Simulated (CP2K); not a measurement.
# GeH3 (SMILES [GeH3]): UPBEsol0/DZVP-MOLOPT-SR-GTH (core potential, admm type ADMMS, ngrids 4)

What is the energy change on altering one bond length of GeH3 at UPBEsol0/DZVP-MOLOPT-SR-GTH (core potential, admm type ADMMS, ngrids 4)? 

Program for the calculation: CP2K 2026.2.

1 further run of the same task is left out (set aside as unsound or not needed). Runs told in other sessions of the task aren't counted.

## Step 1: Starting point

The species is GeH3 (4 atoms), meant as a doublet with charge 0. As SMILES, `[GeH3]`. The coordinates come from a PBE0-D4/def2-TZVP relaxation.

Bond lengths: Ge1–H2 1.539 Å, Ge1–H3 1.539 Å, Ge1–H4 1.539 Å. Angles: H2–Ge1–H3 111.1°, H2–Ge1–H4 111.1°, H3–Ge1–H4 111.1°.

## Step 2: The charge distribution at UPBEsol0/DZVP-MOLOPT-SR-GTH (core potential, admm type ADMMS, ngrids 4)

Contents of run.inp:

```
&GLOBAL
  PROJECT_NAME run
  RUN_TYPE ENERGY_FORCE
  PRINT_LEVEL MEDIUM
&END GLOBAL

&FORCE_EVAL
  METHOD QUICKSTEP
  &DFT
    BASIS_SET_FILE_NAME BASIS_MOLOPT
    BASIS_SET_FILE_NAME BASIS_ADMM_UZH
    POTENTIAL_FILE_NAME POTENTIAL_UZH
    MULTIPLICITY 2
    UKS T
    &QS
      METHOD GPW
      EPS_DEFAULT 1.0E-10
    &END QS
    &MGRID
      CUTOFF 320
      REL_CUTOFF 50
      NGRIDS 4
    &END MGRID
    &POISSON
      PERIODIC NONE
      POISSON_SOLVER WAVELET
    &END POISSON
    &SCF
      SCF_GUESS ATOMIC
      EPS_SCF 1.0E-06
      MAX_SCF 60
      ADDED_MOS 3
      &DIAGONALIZATION
        ALGORITHM STANDARD
      &END DIAGONALIZATION
      &MIXING
        METHOD DIRECT_P_MIXING
        ALPHA 0.4
      &END MIXING
    &END SCF
    &XC
      &XC_FUNCTIONAL
        &HYB_GGA_XC_PBE_SOL0
        &END HYB_GGA_XC_PBE_SOL0
      &END XC_FUNCTIONAL
      &HF
        FRACTION 0.25
        &SCREENING
          EPS_SCHWARZ 1.0E-09
        &END SCREENING
        &MEMORY
          MAX_MEMORY 1050
        &END MEMORY
      &END HF
    &END XC
    &AUXILIARY_DENSITY_MATRIX_METHOD
      ADMM_TYPE ADMMS
      EXCH_CORRECTION_FUNC NONE
    &END AUXILIARY_DENSITY_MATRIX_METHOD
    &PRINT
      &MOMENTS
        PERIODIC F
        REFERENCE COM
        MAX_MOMENT 2
      &END MOMENTS
      &MO ON
        ENERGIES T
        OCCUPATION_NUMBERS T
        NDIGITS 6
        &EACH
          QS_SCF 0
        &END EACH
        ADD_LAST NUMERIC
      &END MO
      &LOWDIN ON
      &END LOWDIN
      &HIRSHFELD OFF
      &END HIRSHFELD
      &OVERLAP_CONDITION ON
      &END OVERLAP_CONDITION
      &KINETIC_ENERGY ON
      &END KINETIC_ENERGY
    &END PRINT
  &END DFT
  &SUBSYS
    &CELL
      ABC 9.4 9.4 9.4
      PERIODIC NONE
    &END CELL
    &COORD
      SCALED T
      Ge   0.51367021   0.48573936   0.46019681
      H    0.60307447   0.51079255   0.59505851
      H    0.39692553   0.37403723   0.48671809
      H    0.44969149   0.62596277   0.40494149
    &END COORD
    &KIND Ge
      BASIS_SET ORB DZVP-MOLOPT-SR-GTH-q4
      BASIS_SET AUX_FIT admm-dzp-q4
      POTENTIAL GTH-PBE0-q4
    &END KIND
    &KIND H
      BASIS_SET ORB DZVP-MOLOPT-SR-GTH-q1
      BASIS_SET AUX_FIT admm-dzp-q1
      POTENTIAL GTH-PBE0-q1
    &END KIND
  &END SUBSYS
  &PRINT
    &FORCES ON
    &END FORCES
  &END PRINT
&END FORCE_EVAL
```

On the command line:

```console
$ OMP_NUM_THREADS=1 cp2k.psmp -i run.inp -o run.out
```

Standard output:

```text
CP2K| version string:                                       CP2K version 2026.2
 CP2K| Input file name                                                   run.inp

 GLOBAL| Basis set file name                                        BASIS_MOLOPT
 GLOBAL| Potential file name                                       POTENTIAL_UZH
 GLOBAL| Coordinate file name                                      __STD_INPUT__
 GLOBAL| Method name                                                        CP2K
 GLOBAL| Project name                                                        run
 GLOBAL| Run type                                                   ENERGY_FORCE
 GLOBAL| FFT library                                                       FFTW3
 GLOBAL| Diagonalization library                                       ScaLAPACK
 GLOBAL| Global print level                                               MEDIUM
 GLOBAL| Total number of message passing processes                             1
 GLOBAL| Number of threads for this process                                    1
 GLOBAL| CPU model name                                                  UNKNOWN

 CELL| Volume [angstrom^3]:                                           830.584000
 CELL| Vector a [angstrom]:       9.400     0.000     0.000   |a| =     9.400000
 CELL| Vector b [angstrom]:       0.000     9.400     0.000   |b| =     9.400000
 CELL| Vector c [angstrom]:       0.000     0.000     9.400   |c| =     9.400000
 CELL| Angle (b,c), alpha [degree]:                                    90.000000
 CELL| Angle (a,c), beta  [degree]:                                    90.000000
 CELL| Angle (a,b), gamma [degree]:                                    90.000000
 CELL| Numerically orthorhombic:                                             YES
 CELL| Periodicity                                                          NONE

 GENERATE|  Preliminary Number of Bonds generated:                             0
 GENERATE|  Achieved consistency in connectivity generation.

 DFT| Spin unrestricted (spin-polarized) Kohn-Sham calculation               UKS
 DFT| Multiplicity                                                             2
 DFT| Number of spin states                                                    2
 DFT| Charge                                                                   0
 DFT| Self-interaction correction (SIC)                                       NO
 DFT| Cutoffs: density                                              1.000000E-10
 DFT|          gradient                                             1.000000E-10
 DFT|          tau                                                  1.000000E-10
 DFT|          cutoff_smoothing_range                               0.000000E+00
 DFT| XC density smoothing                                                  NONE
 DFT| XC derivatives                                                          PW

 FUNCTIONAL| HYB_GGA_XC_PBE_SOL0:
 FUNCTIONAL| {scale=1.000, spin-polarized}

 QS| Method:                                                                 GPW
 QS| Density plane wave grid type                        NON-SPHERICAL FULLSPACE
 QS| Number of grid levels:                                                    4
 QS| Density cutoff [a.u.]:                                                160.0
 QS| Multi grid cutoff [a.u.]: 1) grid level                               160.0
 QS|                           2) grid level                                53.3
 QS|                           3) grid level                                17.8
 QS|                           4) grid level                                 5.9
 QS| Grid level progression factor:                                          3.0
 QS| Relative density cutoff [a.u.]:                                        25.0
 QS| Interaction thresholds: eps_pgf_orb:                                1.0E-05
 QS|                         eps_filter_matrix:                          0.0E+00
 QS|                         eps_core_charge:                            1.0E-12
 QS|                         eps_rho_gspace:                             1.0E-10
 QS|                         eps_rho_rspace:                             1.0E-10
 QS|                         eps_gvg_rspace:                             1.0E-05
 QS|                         eps_ppl:                                    1.0E-02
 QS|                         eps_ppnl:                                   1.0E-07

 ADMM| Specific ADMM type specified                                        ADMMS
 ADMM| Density matrix purification method                                   NONE
 ADMM| Orbital projection with charge constrain
 ADMM| Use Merlot (2014) scaling model
 ADMM| eps_filter                                                0.000000000
 ADMM| No exchange functional correction term used

 ATOMIC KIND INFORMATION

  1. Atomic kind: Ge                                    Number of atoms:       1

     Orbital Basis Set                                     DZVP-MOLOPT-SR-GTH-q4

       Number of orbital shell sets:                                           1
       Number of orbital shells:                                               5
       Number of primitive Cartesian functions:                                4
       Number of Cartesian basis functions:                                   14
       Number of spherical basis functions:                                   13
       Norm type:                                                              2

     Auxiliary Fit Basis Set                                         admm-dzp-q4

[... 158 lines left out ...]
  Step     Update method      Time    Convergence         Total energy    Change
[... 18 lines left out ...]
  *** SCF run converged in    15 steps ***
[... 8 lines left out ...]
  Core Hamiltonian energy:                                      3.40925304296408
  Hartree energy:                                               5.84019951431017
  Exchange-correlation energy:                                 -1.63831865043636
  Hartree-Fock Exchange energy:                                -0.49378078150866
[... 1 line left out ...]
  Total energy:                                                -5.57675580534764

 MO| ALPHA EIGENVALUES AND OCCUPATION NUMBERS
 MO|
 MO|  Index      Eigenvalue [a.u.]        Eigenvalue [eV]             Occupation
 MO|      1              -0.566466             -15.414324               1.000000
 MO|      2              -0.349235              -9.503154               1.000000
 MO|      3              -0.349232              -9.503092               1.000000
 MO|      4              -0.218514              -5.946059               1.000000
 MO|      5               0.107907               2.936288               0.000000
 MO|      6               0.109021               2.966611               0.000000
 MO|      7               0.109022               2.966651               0.000000
 MO| Sum:                                                               4.000000
 MO| E(Fermi):           -0.218514 a.u.         -5.946059 eV
 MO| Band gap:            0.326420 a.u.          8.882347 eV

 MO| BETA EIGENVALUES AND OCCUPATION NUMBERS
 MO|
 MO|  Index      Eigenvalue [a.u.]        Eigenvalue [eV]             Occupation
 MO|      1              -0.537974             -14.639026               1.000000
 MO|      2              -0.340087              -9.254250               1.000000
 MO|      3              -0.340085              -9.254183               1.000000
 MO|      4              -0.082328              -2.240269               0.000000
 MO|      5               0.124111               3.377233               0.000000
 MO|      6               0.125102               3.404197               0.000000
 MO| Sum:                                                               3.000000
 MO| E(Fermi):           -0.340085 a.u.         -9.254183 eV
 MO| Band gap:            0.257757 a.u.          7.013914 eV

  Integrated spin density:                                          1.0000000000
  Integrated absolute spin density:                                 1.0265170562
  Ideal and single determinant S**2 :                    0.750000       0.751749

 !-----------------------------------------------------------------------------!
                     Mulliken Population Analysis

 #  Atom  Element  Kind  Atomic population (alpha,beta) Net charge  Spin moment
       1     Ge       1         2.608236     1.674264    -0.282500     0.933972
       2     H        2         0.463923     0.441915     0.094162     0.022009
       3     H        2         0.463919     0.441909     0.094172     0.022010
       4     H        2         0.463922     0.441912     0.094166     0.022010
 # Total charge and spin        4.000000     3.000000    -0.000000     1.000000

 !-----------------------------------------------------------------------------!
  Electronic kinetic energy:                                   3.14850406021630

 LOWDIN POPULATION ANALYSIS

 #  Atom  Element  Kind  Atomic population (alpha,beta) Net charge  Spin moment
       1     Ge       1         2.253264     1.488947     0.257789     0.764318
       2     H        2         0.582251     0.503689    -0.085939     0.078562
       3     H        2         0.582238     0.503680    -0.085918     0.078559
       4     H        2         0.582247     0.503685    -0.085932     0.078561
 # Total charge and spin        4.000000     3.000000    -0.000000     1.000000

 ELECTRIC/MAGNETIC MOMENTS
  Reference Point [Bohr]              9.10293357      8.64107243      8.19978500
  Charges
    Electronic=     -7.00000000    Core=     7.00000000    Total=    -0.00000000
  Dipoles are based on the traditional operator.
  Dipole moment [Debye]
    X= -0.3138509E-01 Y=  0.1842240E-01 Z=  0.3648498E-01  Total=      0.0515322
  Quadrupole moment [Debye*Angstrom]
                XX= -0.14435973E+02         XY=  0.15586675E+00         XZ=  0.30870184E+00
                YY= -0.14261774E+02         YZ= -0.18113114E+00         ZZ= -0.14529160E+02

 ENERGY| Total FORCE_EVAL ( QS ) energy [hartree]             -5.576755805348517

 FORCES| Atomic forces [hartree/bohr]
 FORCES|   Atom     x               y               z               |f|
 FORCES|      1 -1.20198823E-01 -5.43364661E-02  4.89234050E-03   1.32000544E-01
 FORCES|      2 -1.20801270E-01  1.88442359E-02 -1.17996797E-01   1.69915556E-01
 FORCES|      3  1.56197808E-01  1.65226134E-01 -3.20759307E-03   2.27393314E-01
 FORCES|      4  8.48021039E-02 -1.29732668E-01  1.16311528E-01   1.93779084E-01
 FORCES| Sum    -1.80747056E-07  1.23658558E-06 -5.21535910E-07
 FORCES| Total atomic force                                       1.35418355E-06

 MEMORY| Estimated peak process memory [MiB]                                 845

 -------------------------------------------------------------------------------
 ----                             MULTIGRID INFO                            ----
 -------------------------------------------------------------------------------
 count for grid        1:           3171          cutoff [a.u.]          160.00
 count for grid        2:           1472          cutoff [a.u.]           53.33
 count for grid        3:           1000          cutoff [a.u.]           17.78
 count for grid        4:            318          cutoff [a.u.]            5.93
 total gridlevel count  :           5961

 -------------------------------------------------------------------------------
 -                                                                             -
 -                                T I M I N G                                  -
 -                                                                             -
 -------------------------------------------------------------------------------
 SUBROUTINE                       CALLS  ASD         SELF TIME        TOTAL TIME
                                MAXIMUM       AVERAGE  MAXIMUM  AVERAGE  MAXIMUM
 CP2K                                 1  1.0    0.090    0.090   34.381   34.381
 qs_forces                            1  2.0    0.000    0.000   33.972   33.972
 qs_energies                          1  3.0    0.000    0.000   31.965   31.965
 scf_env_do_scf                       1  4.0    0.000    0.000   31.685   31.685
 scf_env_do_scf_inner_loop           15  5.0    0.001    0.001   31.685   31.685
 rebuild_ks_matrix                   16  6.8    0.000    0.000   31.302   31.302
 qs_ks_build_kohn_sham_matrix        16  7.8    0.002    0.002   31.301   31.301
 qs_ks_update_qs_env                 15  6.0    0.000    0.000   29.296   29.296
 fft_wrap_pw1pw2                   1041 12.1    0.013    0.013   17.697   17.697
 qs_vxc_create                       64 10.3    0.001    0.001   17.668   17.668
 xc_vxc_pw_create                    16  9.8    0.245    0.245   17.667   17.667
 fft_wrap_pw1pw2_160                561 13.1    0.140    0.140   16.846   16.846
 xc_rho_set_and_dset_create          16 10.8    0.217    0.217   12.456   12.456
 fft3d_s                           1042 14.1   10.659   10.659   10.668   10.668
 calculate_rho_elec                 128 10.1    0.474    0.474    9.981    9.981
 -------------------------------------------------------------------------------

 -------------------------------------------------------------------------------
```

Run time: 35 s. Hardware: 1 thread of Arm Neoverse V2, shared host; peak memory 0.84 GiB.

Atomic charges (e):

```csv
atom,Mulliken,Löwdin
Ge1,-0.282,+0.258
H2,+0.094,-0.086
H3,+0.094,-0.086
H4,+0.094,-0.086
```

[end of part 1 of 2]
